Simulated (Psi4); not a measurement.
# CH5Ga (SMILES [CH3][GaH2]): a chain of runs

We compute a geometry optimisation (B3LYP-D4/def2-SVP), then the harmonic vibrations, then a single-point energy (CCSD(T)/cc-pVDZ), then the excited states (TD-B3LYP/def2-SVP) of CH5Ga. 

The calculation is run with Psi4 1.11.

## 1. The system as given

CH5Ga: 7 atoms, total charge 0, spin state singlet. SMILES: `[CH3][GaH2]`. All atoms were displaced at random from a relaxed shape. The run starts from this shape.

Bond lengths: C1–Ga2 1.946 Å, C1–H3 1.150 Å, C1–H4 1.052 Å, C1–H5 1.021 Å, Ga2–H6 1.607 Å, Ga2–H7 1.532 Å. Angles: C1–Ga2–H6 116.4°, C1–Ga2–H7 124.5°, Ga2–C1–H3 103.1°, Ga2–C1–H4 109.5°, Ga2–C1–H5 106.7°, H6–Ga2–H7 119.1°, H3–C1–H4 106.2°, H3–C1–H5 114.4°, H4–C1–H5 116.1°.

## 2. A geometry optimisation at B3LYP-D4/def2-SVP (density fitting) (run 1)

input.in

```
memory 1.6 GB

molecule {
  0 1
  C     -0.632026    -0.531458    -0.446474
  Ga     0.763898     0.414542     0.524859
  H     -1.124985     0.298908    -1.070509
  H     -0.193492    -1.194712    -1.134655
  H     -1.243288    -0.951783     0.254847
  H      0.298563     1.240809     1.821627
  H      2.241790     0.434057     0.120150
  symmetry c1
}

set globals {
  basis        def2-SVP
  geom_maxiter 60
}

energy_value, wavefunction = optimize('b3lyp-d4', return_wfn=True)
print_variables()
```

Run with:

```console
$ psi4 -n 1 input.in input.out
```

input.out:

```text
Psi4 1.11 release

gradient() will perform analytic gradient computation.

   => Loading Basis Set <=

    Name: DEF2-SVP
    Role: ORBITAL
    Keyword: BASIS

   => B3LYP-D4(BJ,EEQ)ATM: Empirical Dispersion <=

        a1 =       0.408680
        a2 =       4.538071
       alp =      16.000000
        s6 =       1.000000
        s8 =       2.029294
        s9 =       1.000000
        ga =       3.000000
        gc =       2.000000
        wf =       6.000000

         ---------------------------------------------------------
                                   SCF
                              RKS Reference
                        1 Threads,   1525 MiB Core
         ---------------------------------------------------------

  ==> Geometry <==

    Molecular point group: c1
    Full point group: C1

    Geometry (in Angstrom), charge = 0, multiplicity = 1:

       Center              X                  Y                   Z               Mass
    ------------   -----------------  -----------------  -----------------  -----------------
         C           -1.156034306869    -0.787621016743    -0.804875916551    12.000000000000
         GA           0.239889693131     0.158378983257     0.166457083449    68.925573500000
         H           -1.648993306869     0.042744983257    -1.428910916551     1.007825032230
         H           -0.717500306869    -1.450875016743    -1.493056916551     1.007825032230
         H           -1.767296306869    -1.207946016743    -0.103554916551     1.007825032230
         H           -0.225445306869     0.984645983257     1.463225083449     1.007825032230
         H            1.717781693131     0.177893983257    -0.238251916551     1.007825032230

  Running in c1 symmetry.

  Rotational constants: A =      2.44077  B =      0.31102  C =      0.29194 [cm^-1]
  Rotational constants: A =  73172.35663  B =   9324.15666  C =   8752.16861 [MHz]
  Nuclear repulsion =  104.370405506903012

  Charge       = 0
  Multiplicity = 1
  Electrons    = 42
  Nalpha       = 21
  Nbeta        = 21

  ==> Algorithm <==

  SCF Algorithm Type is DF.
  DIIS enabled.
  MOM disabled.
  Fractional occupation disabled.
  Guess Type is SAD.
  Energy threshold   = 1.00e-08
  Density threshold  = 1.00e-08
  Integral threshold = 1.00e-12

  ==> Primary Basis <==

  Basis Set: DEF2-SVP
    Blend: DEF2-SVP
    Number of shells: 33
    Number of basis functions: 71
    Number of Cartesian functions: 75
    Spherical Harmonics?: true
    Max angular momentum: 2

  ==> DFT Potential <==

   => LibXC <=

    Version 7.1.2

   => Composite Functional: B3LYP-D4BJEEQATM <=

    B3LYP-d4bjeeqatm Hyb-GGA Exchange-Correlation Functional

    Deriv               =              1
    GGA                 =           TRUE
    Meta                =          FALSE

    Exchange Hybrid     =           TRUE
    MP2 Hybrid          =          FALSE

   => Exchange Functionals <=

    0.0800   Slater exchange
    0.7200         Becke 88

   => Exact (HF) Exchange <=

    0.2000               HF

   => Correlation Functionals <=

    0.1900   Vosko, Wilk & Nusair (VWN5_RPA)
    0.8100   Lee, Yang & Parr

   => LibXC Density Thresholds  <==

    XC_HYB_GGA_XC_B3LYP:  1.00E-15

   => Molecular Quadrature <=

    Radial Scheme          =       TREUTLER
    Pruning Scheme         =           NONE
    Nuclear Scheme         =       TREUTLER

    Blocking Scheme        =         OCTREE
    BS radius alpha        =              1
    Pruning alpha          =              1
    Radial Points          =             75
    Spherical Points       =            302
    Total Points           =         152297
    Total Blocks           =           1188
    Max Points             =            256
    Max Functions          =             71
    Weights Tolerance      =       1.00E-15

   => Loading Basis Set <=

    Name: (DEF2-SVP AUX)
    Role: JKFIT
    Keyword: DF_BASIS_SCF

  ==> Integral Setup <==

  DFHelper Memory: AOs need 0.019 GiB; user supplied 0.859 GiB.
  SCF_SUBTYPE=INCORE selected. In-core MEM_DF algorithm will be used.
  Using in-core AOs.

  ==> MemDFJK: Density-Fitted J/K Matrices <==

    J tasked:                   Yes
    K tasked:                   Yes
    wK tasked:                   No
    Memory [MiB]:               879
    Algorithm:                 Core
    Schwarz Cutoff:           1E-12
    Mask sparsity (%):       0.1984
    Fitting Condition:        1E-10

   => Auxiliary Basis Set <=

  Basis Set: (DEF2-SVP AUX)
    Blend: DEF2-UNIVERSAL-JKFIT
    Number of shells: 115
    Number of basis functions: 431
    Number of Cartesian functions: 560
    Spherical Harmonics?: true
    Max angular momentum: 5

  Cached 100.0% of DFT collocation blocks in 0.258 [GiB].

  Minimum eigenvalue in the overlap matrix is 1.3055466144E-02.
  Reciprocal condition number of the overlap matrix is 2.4209813556E-03.
    Using symmetric orthogonalization.

  ==> Pre-Iterations <==

  SCF Guess: Superposition of Atomic Densities via on-the-fly atomic UHF (no occupation information).

   -------------------------
    Irrep   Nso     Nmo
   -------------------------
     A         71      71
   -------------------------
    Total      71      71
   -------------------------

  ==> Iterations <==

                           Total Energy        Delta E     RMS |[F,P]|

[... 1 line left out ...]
   @DF-RKS iter   1: -1963.87063915309977   -1.70848e+00   3.56569e-02 ADIIS/DIIS
[... 4 lines left out ...]
   @DF-RKS iter   6: -1965.71653329561377   -2.54757e-03   2.60535e-04 ADIIS/DIIS
[... 4 lines left out ...]
   @DF-RKS iter  11: -1965.71668920956586   -8.77662e-11   1.33672e-08 DIIS
[... 39 lines left out ...]
    Nuclear Repulsion Energy =            104.3704055069030119
[... 4 lines left out ...]
    VV10 Nonlocal Energy =                  0.0000000000000000
[... 93 lines left out ...]
    Weights Tolerance      =       1.00E-15
[... 147 lines left out ...]
    Weights Tolerance      =       1.00E-15
[... 61 lines left out ...]
   @DF-RKS iter   3: -1965.72676436183633   -4.99549e-04   7.12832e-05 DIIS
[... 4 lines left out ...]
   @DF-RKS iter   8: -1965.72677902460464   -2.38742e-11   8.36917e-09 DIIS
[... 18 lines left out ...]
    One-Electron Energy =               -2941.2597154699101338
[... 4 lines left out ...]
    Total Energy =                      -1965.7267790246046388
[... 113 lines left out ...]
	                                 ==> Convergence Check <==
[... 115 lines left out ...]
                           Total Energy        Delta E     RMS |[F,P]|
[... 5 lines left out ...]
   @DF-RKS iter   4: -1965.72739537425059   -3.83182e-07   2.03207e-06 DIIS
[... 4 lines left out ...]
  Energy and wave function converged.
[... 18 lines left out ...]
    Two-Electron Energy =                 939.3606575406354295
[... 18 lines left out ...]
 Dipole X            :          3.9914131           -4.1777861           -0.1863730
[... 100 lines left out ...]
	Measures of convergence in internal coordinates in au.
[... 110 lines left out ...]
   @DF-RKS iter   0: -1965.72727213693656   -1.96573e+03   3.80313e-04
[... 4 lines left out ...]
   @DF-RKS iter   5: -1965.72743157171953   -1.21140e-08   2.65550e-07 DIIS
[... 10 lines left out ...]
    Final Occupation by Irrep:
[... 12 lines left out ...]
    DFT Exchange-Correlation Energy =     -66.2821411768215540
[... 18 lines left out ...]
 Dipole Y            :          2.6781976           -2.7912339           -0.1130364
[... 104 lines left out ...]
	   Step    Total Energy     Delta E     Max Force     RMS Force      Max Disp      RMS Disp
[... 100 lines left out ...]
   @DF-RKS iter   1: -1965.72748544836372    2.88379e-04   1.86327e-05 DIIS
[... 4 lines left out ...]
   @DF-RKS iter   6: -1965.72748669404837   -8.25366e-11   1.12599e-07 DIIS
[... 15 lines left out ...]
  @DF-RKS Final Energy: -1965.72748669407088
[... 7 lines left out ...]
    Empirical Dispersion Energy =          -0.0053445861136009
[... 18 lines left out ...]
 Dipole Z            :          2.9522125           -3.0968626           -0.1446500
[... 105 lines left out ...]
	  Convergence Criteria     1.00e-06 *    3.00e-04 *             o    1.20e-03 *             o
[... 99 lines left out ...]
   @DF-RKS iter   2: -1965.72751785438322   -1.43104e-07   3.69436e-06 DIIS
[... 4 lines left out ...]
   @DF-RKS iter   7: -1965.72751788586470    2.72848e-12   6.93788e-09 DIIS
[... 18 lines left out ...]
    One-Electron Energy =               -2941.1280407536150960
[... 4 lines left out ...]
    Total Energy =                      -1965.7275178858644722
[... 113 lines left out ...]
	                                 ==> Convergence Check <==
[... 104 lines left out ...]
                           Total Energy        Delta E     RMS |[F,P]|
[... 5 lines left out ...]
   @DF-RKS iter   4: -1965.72752027985598   -2.03568e-09   2.45878e-07 DIIS
[... 10 lines left out ...]
    Final Occupation by Irrep:
[... 12 lines left out ...]
    DFT Exchange-Correlation Energy =     -66.2825214441906780
[... 18 lines left out ...]
 Dipole Y            :          2.5625338           -2.7012206           -0.1386868
[... 104 lines left out ...]
	   Step    Total Energy     Delta E     Max Force     RMS Force      Max Disp      RMS Disp
[... 100 lines left out ...]
   @DF-RKS iter   1: -1965.72752101883179   -1.15018e-04   3.63609e-06 DIIS
[... 4 lines left out ...]
   @DF-RKS iter   6: -1965.72752107241718   -2.95586e-12   1.81180e-08 DIIS
[... 39 lines left out ...]
    Nuclear Repulsion Energy =            102.1840761116078511
[... 4 lines left out ...]
    VV10 Nonlocal Energy =                  0.0000000000000000
[... 62 lines left out ...]
    Weights Tolerance      =       1.00E-15
[... 12 lines left out ...]
	total time  =          1 seconds =       0.02 minutes

    			-----------------------------------------

    			 OPTKING 3.0: for geometry optimizations

    			        with contributions from

    			-----------------------------------------

	                            ===> Fragment 1 <==

	 Z (Atomic Numbers)          Masses                          Geom
	       6.000000            12.000000         -2.16836174 -1.49574820 -1.62909035
	      31.000000            68.925573          0.45269440  0.30870635  0.33923779
	       1.000000             1.007825         -3.23079958 -0.10329063 -2.76570641
	       1.000000             1.007825         -1.36451472 -2.90304528 -2.93137741
	       1.000000             1.007825         -3.54366838 -2.42730595 -0.37357883
	       1.000000             1.007825         -0.31429259  1.84484563  2.78035591
	       1.000000             1.007825          3.31162851  0.28585790 -0.51300749

	 - Coordinate -           - BOHR/RAD -       - ANG/DEG -
	 R(1,2)           =         3.741698           1.980022
	 R(1,3)           =         2.087968           1.104905
	 R(1,4)           =         2.079088           1.100206
[... 17 lines of this table left out ...]
	 D(5,1,2,7)       =         2.450509         140.403833

	        --- Internal Coordinate Step in ANG or DEG, aJ/ANG or AJ/DEG ---
	-------------------------------------------------------------------------------
	           Coordinate      Previous         Force          Change          New
	           ----------      --------        ------          ------        ------
	               R(1,2)       1.98002        0.00007        0.00004       1.98006
	               R(1,3)       1.10490       -0.00007       -0.00002       1.10489
	               R(1,4)       1.10021       -0.00001        0.00000       1.10021
[... 17 lines of this table left out ...]
	           D(5,1,2,7)     140.40383       -0.00000        0.00488     140.40872
	-------------------------------------------------------------------------------

	                                 ==> Convergence Check <==

	Measures of convergence in internal coordinates in au.

	Criteria marked as inactive (o), active & met (*), and active & unmet ( ).

	----------------------------------------------------------------------------------------------
	   Step    Total Energy     Delta E     Max Force     RMS Force      Max Disp      RMS Disp
	----------------------------------------------------------------------------------------------
	  Convergence Criteria     1.00e-06 *    3.00e-04 *             o    1.20e-03 *             o
	----------------------------------------------------------------------------------------------
	     8   -1965.72752107   -7.92e-07 *    4.33e-05 *    1.49e-05 o    2.85e-04 *    1.32e-04 o  ~
	----------------------------------------------------------------------------------------------

Next Geometry in Ang
	Fragment 1 (Ang)

	    C  -1.1475298629  -0.7915326662  -0.8620400581
	   Ga   0.2395197608   0.1633445945   0.1795675370
	    H  -1.7095594603  -0.0545851123  -1.4635416962
	    H  -0.7219130256  -1.5362329599  -1.5510458003
	    H  -1.8754436422  -1.2846233810  -0.1978995942
	    H  -0.1661483221   0.9763210814   1.4713761113
	    H   1.7523402035   0.1513132592  -0.2716042955

    Final optimized geometry and variables:
    Molecular point group: c1
    Full point group: C1

    Geometry (in Angstrom), charge = 0, multiplicity = 1:

    C           -1.147447616785    -0.791515858575    -0.862077485783
    GA           0.239555560204     0.163360365745     0.179516909228
    H           -1.709665511520    -0.054659045610    -1.463548805648
    H           -0.722070091216    -1.536225401674    -1.551218122369
    H           -1.875228548247    -1.284474990255    -0.197689405043
    H           -0.166316477282     0.976250262448     1.471300984785
    H            1.752438336111     0.151269483746    -0.271471870996

  Variable Map:
  ----------------------------------------------------------------------------
  "B3LYP-D4(BJ,EEQ)ATM DISPERSION CORRECTION ENERGY" =>      -0.005343012152
  "CURRENT ENERGY"                                   =>   -1965.727521072420
  "CURRENT REFERENCE ENERGY"                         =>   -1965.727521072420
  "DD SOLVATION ENERGY"                              =>       0.000000000000
  "DFT FUNCTIONAL TOTAL ENERGY"                      =>   -1965.722178060268
  "DFT TOTAL ENERGY"                                 =>   -1965.727521072420
  "DFT VV10 ENERGY"                                  =>       0.000000000000
  "DFT XC ENERGY"                                    =>     -66.282442494020
  "DISPERSION CORRECTION ENERGY"                     =>      -0.005343012152
  "GRID ELECTRONS ALPHA"                             =>      21.000000770746
  "GRID ELECTRONS BETA"                              =>      21.000000770746
  "GRID ELECTRONS TOTAL"                             =>      42.000001541492
  "NUCLEAR REPULSION ENERGY"                         =>     102.184076111608
  "ONE-ELECTRON ENERGY"                              =>   -2941.085511569802
  "OPTIMIZATION ITERATIONS"                          =>       8.000000000000
  "PCM POLARIZATION ENERGY"                          =>       0.000000000000
  "PE ENERGY"                                        =>       0.000000000000
  "SCF ITERATION ENERGY"                             =>   -1965.727521072420
  "SCF ITERATIONS"                                   =>       7.000000000000
  "SCF TOTAL ENERGY"                                 =>   -1965.727521072420
  "TWO-ELECTRON ENERGY"                              =>     939.461699891947
  "XC GRID RADIAL POINTS"                            =>      75.000000000000
  "XC GRID SPHERICAL POINTS"                         =>     302.000000000000
  "XC GRID TOTAL POINTS"                             =>  152399.000000000000

  Array Variable Map:
  ----------------------------------------------------------------------------
  "-D GRADIENT"                                      =>      -0.000214047437 ... 0.000007598563 7 by 3
  "B3LYP-D4(BJ,EEQ)ATM DISPERSION CORRECTION GRADIENT" =>      -0.000214047437 ... 0.000007598563 7 by 3
  "CURRENT DIPOLE"                                   =>      -0.205694731233 ... -0.154341314863 1 by 3
  "CURRENT GRADIENT"                                 =>       0.000031110431 ... -0.000000805862 7 by 3
  "DFT TOTAL GRADIENT"                               =>       0.000031110431 ... -0.000000805862 7 by 3
  "DISPERSION CORRECTION GRADIENT"                   =>      -0.000214047437 ... 0.000007598563 7 by 3
  "SCF DIPOLE"                                       =>      -0.205694731233 ... -0.154341314863 1 by 3
  "SCF TOTAL ENERGIES"                               =>   -1965.727406000687 ... -1965.727521072420 1 by 8
  "SCF TOTAL GRADIENT"                               =>       0.000031110431 ... -0.000000805862 7 by 3

    Psi4 run time: 0:00:24.35

[set-up sections that repeat, and orbital energies of the middle runs, are left out above]
```

The script printed:

```text
Optimizer: Optimization complete!
```

Run time: 25 s. Hardware: 1 thread of Intel Xeon 6975P-C (Granite Rapids), shared host; peak memory 0.53 GiB.

Steps, from the record of the run:

| step | energy from the first frame kept (eV) | largest force (eV/Å) |
| --- | --- | --- |
| 0 | 0.0000 | 4.2190 |
| 1 | -0.2746 | 0.7674 |
| 2 | -0.2913 | 0.2521 |
| 3 | -0.2923 | 0.1690 |
| 4 | -0.2938 | 0.0990 |
| 5 | -0.2947 | 0.0244 |
| 6 | -0.2947 | 0.0146 |
| 7 | -0.2948 | 0.0016 |

After the run. Bond lengths: C1–Ga2 1.980 Å, C1–H3 1.105 Å, C1–H4 1.100 Å, C1–H5 1.102 Å, Ga2–H6 1.579 Å, Ga2–H7 1.579 Å. Angles: C1–Ga2–H6 119.9°, C1–Ga2–H7 121.2°, Ga2–C1–H3 108.7°, Ga2–C1–H4 112.6°, Ga2–C1–H5 111.2°, H6–Ga2–H7 118.9°, H3–C1–H4 107.9°, H3–C1–H5 106.9°, H4–C1–H5 109.3°.

## 3. Vibrational wavenumbers at B3LYP-D4/def2-SVP (density fitting) (run 2)

input.in

```
memory 1600 MB

molecule system {
  0 1
  C     -0.623439    -0.535353    -0.503676
  Ga     0.763564     0.419523     0.537919
  H     -1.185657     0.201504    -1.105147
  H     -0.198062    -1.280062    -1.192816
  H     -1.351220    -1.028312     0.160713
  H      0.357692     1.232413     1.829703
  H      2.276447     0.407433     0.086930
  symmetry c1
}

set globals {
  basis def2-SVP
  t 400.0
  rotational_symmetry_number 1
}

frequencies("b3lyp-d4")
```

Run with:

```console
$ psi4 input.in input.out -n 1
```

input.out, cut to the lines that bear on the results:

```text
[...]
  Running in c1 symmetry.
[...]
  Nuclear repulsion =  102.184074762684205
[...]
  Multiplicity = 1
[...]
  Nalpha       = 21
  Nbeta        = 21
[...]
    Number of basis functions: 71
[...]
   @DF-RKS iter   1: -1963.89191839373643   -1.79939e+00   3.55754e-02 DIIS/ADIIS
[...]
   @DF-RKS iter  12: -1965.72752035718463   -1.13687e-12   3.13476e-09 DIIS
[...]
  @DF-RKS Final Energy: -1965.72752035718463
   => Energetics <=
    Nuclear Repulsion Energy =            102.1699196272025176
    One-Electron Energy =               -2941.0564725078811534
    Two-Electron Energy =                 939.4465207914907978
    DFT Exchange-Correlation Energy =     -66.2821456903371740
    Empirical Dispersion Energy =          -0.0053425776594740
    VV10 Nonlocal Energy =                  0.0000000000000000
    Total Energy =                      -1965.7275203571844031
[...]
  -Total Gradient:
     Atom            X                  Y                   Z
    ------   -----------------  -----------------  -----------------
       1        0.000067353289    -0.000010018345    -0.000021578063
       2       -0.000034873156    -0.000169121874    -0.000220233042
       3       -0.000012527362    -0.000009381287    -0.000012744215
       4       -0.000020635974     0.000005030517    -0.000019102066
       5        0.000009533205     0.000018064950     0.000028383976
       6       -0.000128005686     0.000204335202     0.000334166894
       7        0.000128652463    -0.000032536204    -0.000080175088
[...]
  ==> Harmonic Vibrational Analysis <==
[...]
  Freq [cm^-1]                 10.0166i            409.2225            493.1599
[...]
  IR activ [km/mol]             0.0062             27.9790             34.0935
[...]
  Freq [cm^-1]                 560.9759            730.0583            764.5052
[...]
  IR activ [km/mol]            34.1532             107.3466            153.3788
[...]
  Freq [cm^-1]                 778.4904           1217.1905           1425.3466
[...]
  IR activ [km/mol]            82.0698              5.7635              0.7481
[...]
  Freq [cm^-1]                1432.5965           1925.4626           1928.4210
[...]
  IR activ [km/mol]             2.4868             274.4943            140.5781
[...]
  Freq [cm^-1]                3019.3644           3101.7919           3136.4057
[...]
  IR activ [km/mol]             4.2451              8.3785              7.2903
[...]
```

On the terminal:

```text
Warning: thermodynamics relations excluded imaginary frequencies: ['10.0166i']
Warning: used thermodynamics relations inappropriate for low-frequency modes: ['409.2225' '493.1599' '560.9759']
```

It took 2.3 min on 1 thread of Intel Xeon 6975P-C (Granite Rapids), shared host; peak memory 0.56 GiB.

(Continued in part 2 of 2.)
